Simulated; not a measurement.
# Ti6CO: the cost of one run

Computed with an electronic-structure code (DFT PBE, scalar-relativistic, plane waves, PAW, unless a step's input says otherwise).

16 further runs of the same task are left out: 16 set aside as unsound or not needed. Runs told in other sessions of the task aren't counted.

## Step 1: The starting structure

The structure is monoclinic, space group Cm (No. 8). The conventional cell has a = 7.974 Å, b = 4.604 Å, c = 22.497 Å, α = 90.00°, β = 90.00°, γ = 90.00°. Around Ti (site symmetry m) lie 4 Ti at 2.71 to 2.82 Å. Ti (site symmetry m) has 7 Ti at 2.49 to 2.82 Å in its first shell of neighbours. Ti (site symmetry m) has 7 Ti at 2.62 to 2.82 Å in its first shell of neighbours. Ti (site symmetry m) is surrounded by 7 Ti at 2.71 to 2.78 Å and 1 O at 2.72 Å. Ti (site symmetry m) has 1 C at 2.03 Å in its first shell of neighbours. Ti (site symmetry m) is surrounded by 2 O at 2.49 Å and 2 C at 2.49 Å and 4 Ti at 2.62 to 2.86 Å. C (site symmetry m) has 1 O at 1.04 Å in its first shell of neighbours. O (site symmetry m) is surrounded by 1 C at 1.04 Å.

Coordinates:

```cif
data_structure
_symmetry_space_group_name_H-M 'P 1'
_symmetry_Int_Tables_number 1
_cell_length_a 4.6037
_cell_length_b 4.6037
_cell_length_c 22.4968
_cell_angle_alpha 90.000
_cell_angle_beta 90.000
_cell_angle_gamma 120.000
_cell_volume 412.93
loop_
_atom_site_label
_atom_site_type_symbol
_atom_site_fract_x
_atom_site_fract_y
_atom_site_fract_z
_atom_site_occupancy
Ti1 Ti 0.66667 0.33333 0.17780 1
Ti2 Ti 0.33333 0.66667 0.21957 1
Ti3 Ti 0.00000 0.00000 0.26135 1
Ti4 Ti 0.66667 0.33333 0.29805 1
Ti5 Ti 0.33333 0.66667 0.33046 1
Ti6 Ti 0.00000 0.00000 0.37769 1
C1 C 0.43479 0.86957 0.41325 1
O1 O 0.56521 0.13043 0.41325 1
```

This is the geometry of the first run shown, built on a cell relaxed beforehand with the same method.

## Step 2: Plan of the line

Atoms count from 1 in the order of the input.

CO lies flat over one site of a rigid substrate while its bond length and height are varied.

- distance C7-O8: 8 values from 1.040 to 2.760 Å
- height of the CO axis above the plane of Ti6: 8 values from 0.80 to 3.60 Å

Nothing else is relaxed. Points are written as (first, second).

## Step 3: The run at (1.040 Å, 0.80 Å)

A dipole layer in the vacuum cancels the field that periodic copies would set up if the slab's two faces differ.

Input file input.yaml:

```yaml
crystal:
  lattice:
    - [4.6037402164, 0.0, 0.0]
    - [-2.3018701082, 3.9869559799, 0.0]
    - [0.0, 0.0, 22.4968206792]
  atoms:
    - { symbol: Ti, position: [0.6666666667, 0.3333333333, 0.1778029019] }
    - { symbol: Ti, position: [0.3333333333, 0.6666666667, 0.2195747837] }
    - { symbol: Ti, position: [0.0, 0.0, 0.2613466656] }
    - { symbol: Ti, position: [0.6666666667, 0.3333333333, 0.2980472718] }
    - { symbol: Ti, position: [0.3333333333, 0.6666666667, 0.3304570052] }
    - { symbol: Ti, position: [0.0, 0.0, 0.3776898434] }
    - { symbol: C, position: [0.4347873412, 0.8695746824, 0.4132504238] }
    - { symbol: O, position: [0.5652126588, 1.1304253176, 0.4132504238] }
basis:
  ecutwfc: 420
kpoints:
  mp_grid: { grid: [6, 6, 1] }
hamiltonian:
  xc: pbe
  pseudopotentials: { kind: paw, paw: { folder: soft_1 } }
scf:
  occupations: { method: gaussian, width: 0.1 }
output:
  forces: true
  eigenvalues: true
efield:
  axis: 3
  dipole_correction: true
  ramp_width: 0.04
```

Run with:

```
$ dft run input.yaml --threads 1 --pin off --max-ram 3072MiB --backend cpu --events-out ev --progress --plain --runs-dir out
```

Q: Estimate wall time and peak memory on 1 thread of Arm Neoverse V1, shared host.

About 41 s, with a peak of 0.58 GiB.
